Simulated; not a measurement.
This was printed by a script on the Python package of the program (0.2.0), for a single point in a Gaussian basis of GeNa. What did the script look like? Use: Hartree-Fock, def2-SVPD basis, multiplicity 2.

```tsv
atom	x (Å)	y (Å)	z (Å)
Na	0.0000	0.0000	0.0000
Ge	0.0000	0.0000	2.7350
```

Running `python run_energy.py` prints:
```text
crystal:
  periodic: [false, false, false]
  atoms:
    - { symbol: Na, position_ang: [0.0, 0.0, 0.0] }
    - { symbol: Ge, position_ang: [0.0, 0.0, 2.735] }
basis:
  gaussian:
    orbitals: def2-SVPD
hamiltonian:
  xc: hf
magnetization:
  spin_polarized: true
  initial_magnetization: 1.0
output:
  forces: true

reference energy    -60868.220179 eV
total energy        -60868.220179 eV
occupied orbitals outside the frozen core (up, down): [22, 21]  frozen: 0  virtual: [34, 35]
mean field: -2236.8658336 Ha, <S^2> = 1.6914, stability: minimum
largest force 0.3291 eV/A, rms 0.19
dipole moment 7.589 D
Mulliken: [('Na', 0.52), ('Ge', -0.52)]
```

The script that was run (others could print the same):

Script `run_energy.py`:
```python
import json

import dft as az
import numpy as np


def main() -> None:
    geometry_ang = [
        ("Na", (0.0, 0.0, 0.0)),
        ("Ge", (0.0, 0.0, 2.735)),
    ]
    geometry = az.Crystal.molecule()
    for symbol, xyz in geometry_ang:
        geometry = geometry.atom(symbol, xyz)

    calc = (
        geometry.calculation()
        .basis(gaussian="def2-SVPD")
        .functional("hf")
        .spin("collinear", total=1)
        .forces()
    )
    print(calc.to_yaml())
    out = calc.run(threads=1, backend="cpu")
    data = out.report

    print("reference energy %16.6f eV" % data["reference_energy_ev"])
    print("total energy     %16.6f eV" % data["free_energy_ev"])
    print("occupied orbitals outside the frozen core (up, down):", data["n_occupied"], " frozen:", data["n_frozen"], " virtual:", data["n_virtual"])

    state = data["mean_field"]["state"]
    print(f"mean field: {state['energy']['hartree']:.7f} Ha, <S^2> = {abs(state['spin_squared']):.4f}, stability: {state.get('stability', {}).get('kind')}")

    symbols = [site.symbol for site in geometry.cartesian_sites]
    forces = np.array(data["forces_ev_ang"])
    print("largest force", round(float(np.linalg.norm(forces, axis=1).max()), 4), "eV/A, rms", round(float(np.sqrt((forces ** 2).mean())), 4))

    charges = data["charge_distribution"]
    print("dipole moment", round(4.803205 * float(np.linalg.norm(charges["dipole_moment_e_ang"])), 3), "D")
    print("Mulliken:", [(s, round(q, 3)) for s, q in zip(symbols, charges["mulliken_charges_e"])])
    with open("gena.json", "w") as handle:
        json.dump({k: data[k] for k in ("free_energy_ev", "reference_energy_ev", "n_occupied", "n_virtual")}, handle, indent=1)


if __name__ == "__main__":
    main()
```

Total energies depend on the basis set; only differences at equal settings carry meaning. The geometry is a force-field or estimated start, not a minimum of this method, and the basis set is short of its limit. The run takes the species as open-shell (spin multiplicity 2), which needn't be its ground state. The expectation value of S² is noticeably off S(S+1) in at least one run, so that state is spin-contaminated. Mulliken charges are unreliable in a basis with diffuse functions. The spin state was assumed, and another may lie lower. Timing: 4.9 s on 1 thread of Arm Neoverse V1, on a shared host, peak memory 0.2 GiB.
